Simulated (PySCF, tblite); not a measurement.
# C7H13AlO: geometry, infrared bands and NMR shifts

What infrared bands and NMR shifts should C7H13AlO (`CC#[C][AlH][O]CCCC`) show?

Computed with tblite 0.8.0 and PySCF 2.14.0, with density-fitted response routines of our own, on a single molecule in the gas phase. Atoms are numbered from 0 throughout.

## 1. The starting structure

22 atoms, charge 0, multiplicity 1; geometry from: force field or distance geometry start.

Bonds of the start (Å): C0–C1 1.47, C1–C2 1.20, C2–Al3 1.94, Al3–O4 1.86, O4–C5 1.42, C5–C6 1.52, C6–C7 1.52, C7–C8 1.52, C0–H9 1.11, C0–H10 1.10, C0–H11 1.11, Al3–H12 1.60, C5–H13 1.11, C5–H14 1.12, C6–H15 1.12, C6–H16 1.12, C7–H17 1.12, C7–H18 1.11, C8–H19 1.12, C8–H20 1.11, C8–H21 1.11.

## 2. Geometry optimisation with GFN2-xTB

Job settings and geometry (Å):

```
{"job": {"kind": "relax", "xc": "GFN2-xTB", "basis": "xTB"}, "charge": 0, "multiplicity": 1}
C      5.367500     0.891600    -0.495600
C      4.212600     0.085900    -0.085000
C      3.286100    -0.591900     0.273500
Al     1.760200    -1.655700     0.815900
O      0.153900    -0.842800     1.264400
C     -0.636500    -0.690900     0.098900
C     -1.944900    -0.005000     0.476700
C     -2.839300     0.188000    -0.741700
C     -4.151900     0.861300    -0.364800
H      4.991600     1.779800    -1.050100
H      6.019700     0.289600    -1.149400
H      5.920300     1.225000     0.401500
H      1.871000    -3.254000     0.862900
H     -0.860100    -1.685800    -0.347300
H     -0.109100    -0.045400    -0.646200
H     -1.724800     0.983000     0.948000
H     -2.472400    -0.628500     1.238500
H     -3.074200    -0.810300    -1.202500
H     -2.322300     0.811500    -1.495900
H     -3.953600     1.868400     0.076500
H     -4.790100     0.996200    -1.267400
H     -4.714200     0.249400     0.372400
```

Started as:

```sh
> OMP_NUM_THREADS=1 python probes_run.py task.json out
```

This one command runs all jobs of the session in turn.

What it wrote:

```text
step      E/eV     max force
  0    -727.09765    2.825
  1    -727.28393    3.320
  2    -727.42654    1.654
  3    -727.50614    0.703
  4    -727.53796    0.525
  5    -727.57878    0.357
  6    -727.59108    0.346
  7    -727.60510    0.287
  8    -727.61663    0.290
  9    -727.63061    0.325
 10    -727.64523    0.317
 11    -727.66409    0.375
 12    -727.68667    0.436
 13    -727.71521    0.481
 14    -727.75102    0.398
 15    -727.78996    0.355
 16    -727.82009    0.316
 17    -727.83762    0.277
 18    -727.84972    0.257
 19    -727.86320    0.309
 20    -727.88219    0.396
 21    -727.90566    0.374
 22    -727.92721    0.355
 23    -727.93692    0.300
 24    -727.94619    0.245
 25    -727.95840    0.271
 26    -727.97165    0.266
 27    -727.98228    0.231
 28    -727.99043    0.208
 29    -727.99725    0.184
 30    -728.00418    0.186
 31    -728.01211    0.216
 32    -728.02255    0.262
 33    -728.03793    0.249
 34    -728.05792    0.295
 35    -728.07711    0.381
 36    -728.09465    0.461
 37    -728.10962    0.298
 38    -728.12400    0.249
 39    -728.13501    0.191
 40    -728.14481    0.213
 41    -728.14891    0.197
 42    -728.15704    0.180
 43    -728.16318    0.172
 44    -728.16950    0.289
 45    -728.17416    0.192
 46    -728.17908    0.214
 47    -728.18256    0.134
 48    -728.18470    0.108
 49    -728.18564    0.099
 50    -728.18757    0.108
 51    -728.18894    0.072
 52    -728.18982    0.060
 53    -728.19063    0.058
 54    -728.19151    0.075
 55    -728.19231    0.076
 56    -728.19291    0.060
 57    -728.19342    0.048
 58    -728.19397    0.064
 59    -728.19456    0.062
 60    -728.19506    0.048
 61    -728.19540    0.036
 62    -728.19564    0.031
 63    -728.19585    0.047
 64    -728.19605    0.044
 65    -728.19624    0.042
 66    -728.19642    0.039
 67    -728.19657    0.025
 68    -728.19672    0.025
 69    -728.19691    0.037
 70    -728.19717    0.055
 71    -728.19754    0.067
 72    -728.19807    0.069
 73    -728.19874    0.058
 74    -728.19953    0.059
 75    -728.20039    0.074
 76    -728.20130    0.082
 77    -728.20229    0.087
 78    -728.20344    0.090
 79    -728.20472    0.085
 80    -728.20608    0.092
 81    -728.20738    0.071
 82    -728.20835    0.058
 83    -728.20905    0.075
 84    -728.20955    0.064
 85    -728.20998    0.086
 86    -728.21027    0.034
 87    -728.21050    0.034
 88    -728.21068    0.046
 89    -728.21097    0.052
 90    -728.21117    0.052
 91    -728.21132    0.024
 92    -728.21145    0.021
 93    -728.21160    0.037
 94    -728.21180    0.044
 95    -728.21198    0.040
 96    -728.21210    0.032
 97    -728.21218    0.020
 98    -728.21225    0.021
 99    -728.21233    0.032
100    -728.21242    0.033
101    -728.21253    0.030
102    -728.21268    0.031
103    -728.21287    0.044
104    -728.21312    0.066
105    -728.21339    0.053
106    -728.21365    0.050
107    -728.21384    0.037
108    -728.21399    0.028
109    -728.21415    0.037
110    -728.21431    0.031
111    -728.21441    0.026
112    -728.21450    0.021
113    -728.21459    0.040
114    -728.21470    0.027
115    -728.21482    0.029
116    -728.21492    0.023
117    -728.21499    0.030
118    -728.21509    0.034
119    -728.21522    0.029
120    -728.21535    0.027
121    -728.21548    0.027
122    -728.21562    0.027
123    -728.21579    0.036
124    -728.21597    0.031
125    -728.21610    0.018
126    -728.21618    0.018
127    -728.21625    0.023
128    -728.21635    0.031
129    -728.21649    0.031
130    -728.21668    0.039
131    -728.21683    0.039
132    -728.21699    0.032
133    -728.21721    0.026
134    -728.21745    0.030
135    -728.21764    0.063
136    -728.21777    0.046
137    -728.21789    0.026
138    -728.21799    0.022
139    -728.21808    0.027
140    -728.21814    0.022
141    -728.21822    0.026
142    -728.21832    0.021
143    -728.21846    0.023
144    -728.21859    0.032
145    -728.21874    0.034
146    -728.21888    0.039
147    -728.21902    0.026
148    -728.21912    0.021
149    -728.21920    0.027
150    -728.21927    0.031
151    -728.21937    0.025
152    -728.21944    0.018
153    -728.21948    0.011
154    -728.21950    0.010
```

Step by step: (not every step is listed)

| step | energy from step 0 (eV) | largest force (eV/Å) |
| --- | --- | --- |
| 0 | 0.0000 | 2.8255 |
| 1 | -0.1863 | 3.3199 |
| 2 | -0.3289 | 1.6544 |
| 3 | -0.4085 | 0.7035 |
| 4 | -0.4403 | 0.5255 |
| 5 | -0.4811 | 0.3573 |
| 6 | -0.4934 | 0.3459 |
| 7 | -0.5074 | 0.2866 |
| 8 | -0.5190 | 0.2903 |
| 22 | -0.8296 | 0.3548 |
| 36 | -0.9970 | 0.4605 |
| 50 | -1.0899 | 0.1085 |
| 64 | -1.0984 | 0.0443 |
| 78 | -1.1058 | 0.0904 |
| 92 | -1.1138 | 0.0208 |
| 106 | -1.1160 | 0.0496 |
| 120 | -1.1177 | 0.0267 |
| 134 | -1.1198 | 0.0299 |
| 148 | -1.1215 | 0.0210 |
| 149 | -1.1215 | 0.0267 |
| 150 | -1.1216 | 0.0315 |
| 151 | -1.1217 | 0.0253 |
| 152 | -1.1218 | 0.0184 |
| 153 | -1.1218 | 0.0112 |
| 154 | -1.1218 | 0.0098 |

Distances of close pairs at the start and the end, largest changes first:

| bond | before (Å) | after (Å) | change (Å) |
| --- | --- | --- | --- |
| Al3–O4 | 1.855 | 1.646 | -0.209 |
| Al3–H12 | 1.603 | 1.526 | -0.077 |
| C7–H17 | 1.124 | 1.092 | -0.032 |
| C8–H19 | 1.117 | 1.088 | -0.030 |
| C8–H20 | 1.114 | 1.087 | -0.026 |
| C6–H16 | 1.117 | 1.093 | -0.024 |
| C6–H15 | 1.117 | 1.093 | -0.023 |
| C8–H21 | 1.111 | 1.088 | -0.023 |

The next job starts from the end point, and lists it.

## 3. Vibrational analysis with GFN2-xTB

Job settings and geometry (Å):

```
{"job": {"kind": "ir", "xc": "GFN2-xTB", "basis": "xTB"}, "charge": 0, "multiplicity": 1}
C      5.721064     0.817946    -0.178744
C      4.456391     0.178053     0.119594
C      3.398397    -0.361684     0.373040
Al     1.714575    -1.222983     0.799669
O      0.344848    -1.072845    -0.100533
C     -0.848558    -0.883536    -0.802547
C     -1.869028    -0.128725     0.047006
C     -3.182856     0.096501    -0.695530
C     -4.183227     0.867819     0.156560
H      5.553789     1.728779    -0.754226
H      6.352186     0.145226    -0.760094
H      6.237908     1.074478     0.746489
H      1.565127    -2.128831     2.018832
H     -1.252781    -1.863245    -1.085924
H     -0.637963    -0.319799    -1.719604
H     -1.434309     0.831415     0.337262
H     -2.049695    -0.701183     0.959931
H     -3.610661    -0.869452    -0.972659
H     -2.986945     0.649018    -1.617180
H     -3.780877     1.840669     0.430158
H     -5.111869     1.021288    -0.388070
H     -4.405929     0.320478     1.069604
```

What it wrote:

```text
mode    cm-1     km/mol
  1     -12.2      0.00
  2      -8.3      0.28
  3      40.1      0.42
  4      71.4      0.17
  5      78.6      0.18
  6     101.7      0.03
  7     106.9      1.54
  8     169.4      5.82
  9     215.8      6.32
 10     224.6      5.74
 11     239.1      2.47
 12     318.1      0.31
 13     322.8      0.21
 14     352.2      9.88
 15     432.0     10.03
 16     472.3     55.43
 17     486.8     91.51
 18     634.3    128.18
 19     750.4    201.34
 20     777.5     10.02
 21     835.3      0.63
 22     945.1      6.13
 23     951.0      0.76
 24    1012.8      7.24
 25    1013.9      5.73
 26    1055.5      1.05
 27    1060.6      3.00
 28    1101.7      1.42
 29    1131.5      3.17
 30    1161.5      2.27
 31    1212.8    317.26
 32    1221.4      0.03
 33    1269.2      0.29
 34    1273.5     15.20
 35    1275.9      0.28
 36    1342.4      0.96
 37    1366.5      5.24
 38    1381.9      1.37
 39    1415.7      1.12
 40    1452.0      5.86
 41    1452.4      6.05
 42    1481.9      0.12
 43    1491.4      0.25
 44    1497.7      0.45
 45    1503.2      2.93
 46    1505.8      1.73
 47    1866.9    298.06
 48    2247.4    208.03
 49    2896.4     41.07
 50    2917.0     47.13
 51    2960.8      5.37
 52    2973.6     62.96
 53    2978.3     31.16
 54    2985.8     68.09
 55    2996.6     22.79
 56    2997.1     22.53
 57    3005.1     28.71
 58    3034.0     55.06
 59    3036.0     54.76
 60    3040.7     29.90
```

The strongest bands and the atoms that carry them (share of the mass-weighted mode):

| cm⁻¹ | km/mol | atoms |
| --- | --- | --- |
| 487 | 91.5 | H12 42 %, Al3 23 %, O4 15 % |
| 634 | 128.2 | H12 77 %, C5 11 % |
| 750 | 201.3 | Al3 42 %, C5 28 %, H12 13 % |
| 1213 | 317.3 | O4 55 %, C5 34 % |
| 1867 | 298.1 | H12 96 % |
| 2247 | 208.0 | C1 55 %, C2 44 % |
| 2974 | 63.0 | H18 41 %, H15 38 %, H17 11 % |
| 2986 | 68.1 | H18 37 %, H17 37 %, H16 13 % |

## 4. Nuclear shieldings: PBE0/pcSseg-1

Same as in step 3 but for these lines:

```diff
@@ -1,2 +1,2 @@
-{"job": {"kind": "ir", "xc": "GFN2-xTB", "basis": "xTB"}, "charge": 0, "multiplicity": 1}
+{"job": {"kind": "nmr", "xc": "PBE0", "basis": "pcSseg-1"}, "charge": 0, "multiplicity": 1}
 C      5.721064     0.817946    -0.178744
```

With the program's defaults for keys left out, this is: GIAO PBE0/pcSseg-1 NMR shielding, non-relativistic, gas phase.

What it wrote:

```text
coarse grid: 18376 points
cycle   1  E = -591.4127315803  dE =  8.146e-01  |g| = 8.567e-01  |ddm| = 4.274e+00
cycle   2  E = -591.1686013447  dE =  2.441e-01  |g| = 1.395e+00  |ddm| = 1.946e+00
cycle   3  E = -591.5574945092  dE = -3.889e-01  |g| = 2.094e-01  |ddm| = 1.290e+00
cycle   4  E = -591.5668681076  dE = -9.374e-03  |g| = 5.785e-02  |ddm| = 2.174e-01
cycle   5  E = -591.5674168311  dE = -5.487e-04  |g| = 3.756e-02  |ddm| = 6.722e-02
cycle   6  E = -591.5677498428  dE = -3.330e-04  |g| = 8.395e-03  |ddm| = 3.085e-02
cycle   7  E = -591.5677667738  dE = -1.693e-05  |g| = 1.734e-03  |ddm| = 7.238e-03
cycle   8  E = -591.5677675168  dE = -7.430e-07  |g| = 3.293e-04  |ddm| = 1.610e-03
final grid: 171392 points
cycle   9  E = -591.6337618459  dE = -4.127e-05  |g| = 1.241e-02  |ddm| = 3.668e-02
cycle  10  E = -591.6337338115  dE =  2.803e-05  |g| = 1.749e-02  |ddm| = 2.130e-02
cycle  11  E = -591.6337938675  dE = -6.006e-05  |g| = 2.331e-03  |ddm| = 1.253e-02
cycle  12  E = -591.6337950110  dE = -1.143e-06  |g| = 3.564e-04  |ddm| = 1.987e-03
cycle  13  E = -591.6337950238  dE = -1.284e-08  |g| = 2.675e-04  |ddm| = 4.103e-04
cycle  14  E = -591.6337950414  dE = -1.757e-08  |g| = 4.545e-05  |ddm| = 2.090e-04
cycle  15  E = -591.6337950419  dE = -5.150e-10  |g| = 1.144e-05  |ddm| = 5.757e-05
converged SCF energy = -591.6337950419

GIAO shielding tensors (ppm)
atom      isotropic    diamagn.    paramagn.     s11        s22        s33       span
  0 C      180.707     251.419     -70.712    171.730    172.406    197.985     26.255
  1 C       76.391     275.902    -199.511    -31.907    -21.040    282.120    314.027
  2 C       93.538     254.768    -161.230      4.837      9.625    266.152    261.315
  3 Al     442.769     800.613    -357.845    414.311    418.643    495.353     81.042
  4 O      250.988     403.951    -152.963    181.504    237.146    334.314    152.810
  5 C      115.567     242.809    -127.241     81.247    104.415    161.040     79.793
  6 C      142.972     252.879    -109.906    113.738    142.513    172.666     58.927
  7 C      164.451     247.794     -83.343    156.756    163.947    172.650     15.894
  8 C      169.883     243.278     -73.395    158.819    163.355    187.476     28.657
  9 H       29.708      31.621      -1.913     24.647     28.231     36.245     11.598
 10 H       29.699      24.756       4.943     24.774     27.940     36.383     11.608
 11 H       29.673      25.098       4.575     24.701     27.964     36.354     11.653
 12 H       27.804      31.370      -3.566     23.338     26.442     33.632     10.295
 13 H       27.359      30.972      -3.613     22.136     28.626     31.316      9.180
 14 H       27.328      32.508      -5.180     21.947     28.755     31.282      9.335
 15 H       30.175      36.284      -6.109     26.372     30.952     33.200      6.829
 16 H       29.995      34.835      -4.840     26.292     30.768     32.924      6.632
 17 H       30.541      30.076       0.465     25.585     30.211     35.827     10.242
 18 H       30.566      31.387      -0.821     25.634     30.340     35.724     10.090
 19 H       30.738      28.743       1.996     26.551     29.148     36.516      9.964
 20 H       30.428      24.760       5.668     25.775     27.596     37.914     12.139
 21 H       30.717      27.646       3.072     26.588     28.992     36.572      9.984
```

Run time: 84 s. Hardware: 1 thread of Arm Neoverse N1, shared host; peak memory 1 GiB.

Shifts follow as δ = σ(reference) − σ, with reference shieldings (ppm) from runs at the same level and on the same kind of geometry: 1H TMS 31.72, 13C TMS 186.9, 17O H2O 336.1, 27Al AlH4- 490.0. The references are single molecules in the gas phase, so shifts against H2O, NH3, PH3, H3PO4 or CFCl3 are not on the usual liquid scales and can be off by tens of ppm. Shifts against hydride references such as AlH4− lie on their own scale. Atoms listed in one row are averaged.

| atoms | environment | σ (ppm) | δ (ppm) |
| --- | --- | --- | --- |
| C1 | alkyne carbon | 76.4 | 110.5 |
| C2 | alkyne carbon | 93.5 | 93.4 |
| C5 | sp3 CH2 bonded to O | 115.6 | 71.4 |
| C6 | sp3 CH2 | 143.0 | 44.0 |
| C7 | sp3 CH2 | 164.5 | 22.5 |
| C8 | methyl carbon | 169.9 | 17.0 |
| C0 | propargylic methyl carbon | 180.7 | 6.2 |
| H13, H14 | hydrogen on an sp3 CH2 bonded to O | 27.34 | 4.37 |
| H12 | hydrogen on an aluminium bonded to C, O | 27.80 | 3.91 |
| H9, H10, H11 | hydrogen on a propargylic methyl carbon | 29.69 | 2.02 |
| H15, H16 | hydrogen on an sp3 CH2 | 30.08 | 1.63 |
| H17, H18 | hydrogen on an sp3 CH2 | 30.55 | 1.16 |
| H19, H20, H21 | hydrogen on a methyl carbon | 30.63 | 1.09 |
| Al3 | aluminium bonded to C, O, H | 442.8 | 47.2 |
| O4 | oxygen bonded to C, Al | 251.0 | 85.1 |

Charges from the same density, by scheme (e):

| atoms | Mulliken | IAO | Hirshfeld | ESP fit |
| --- | --- | --- | --- | --- |
| C0 | -0.17 | -0.44 | -0.09 | -0.54 |
| C1 | 0.00 | 0.01 | -0.03 | 0.33 |
| C2 | -0.52 | -0.44 | -0.26 | -0.77 |
| Al3 | 0.90 | 1.01 | 0.57 | 1.14 |
| O4 | -0.77 | -0.66 | -0.30 | -0.51 |
| C5 | 0.20 | -0.02 | 0.01 | -0.07 |
| C6 | -0.30 | -0.26 | -0.07 | 0.05 |
| C7 | -0.29 | -0.25 | -0.06 | 0.25 |
| C8 | -0.26 | -0.41 | -0.12 | -0.37 |

Mayer bond orders: C0–C1 1.17, C1–C2 2.33, C2–Al3 1.02, Al3–O4 0.95, O4–C5 0.85, C5–C6 1.04, C6–C7 1.02, C7–C8 1.06.

## 5. Summary of results

| quantity | value |
| --- | --- |
| strongest single infrared mode (GFN2-xTB) | 1213 cm⁻¹, 317 km/mol |
| zero-point energy (GFN2-xTB) | 111.7 kcal/mol |
| 13C shifts against TMS (PBE0/pcSseg-1) | 110.5, 93.4, 71.4, 44.0, 22.5, 17.0, 6.2 ppm |
| 1H shifts against TMS (PBE0/pcSseg-1, means over atoms taken as alike) | 4.37, 3.91, 2.02, 1.63, 1.16, 1.09 ppm |
| 27Al shifts against AlH4- (PBE0/pcSseg-1) | 47.2 ppm |
| 17O shifts against H2O (PBE0/pcSseg-1) | 85.1 ppm |

Over 154 steps the energy fell by 1.122 eV; of the close pairs, Al3–O4 changed most, 1.855 to 1.646 Å. The lowest mode is slightly imaginary (12i cm⁻¹), a soft motion within the noise of the Hessian, so the minimum is not strictly shown. The strongest single mode, at 1213 cm⁻¹, moves mainly O4 and C5. Unscaled tight-binding wavenumbers are off by several per cent, some by more. Its intensities can rank the bands wrongly. The most deshielded hydrogen is H13, H14 (mean) (hydrogen on an sp3 CH2 bonded to O), at 4.37 ppm: its carbon carries O, an electronegative neighbour. At PBE0/pcSseg-1: The largest span, 314 ppm, is at C1, where the paramagnetic term is -200 ppm.
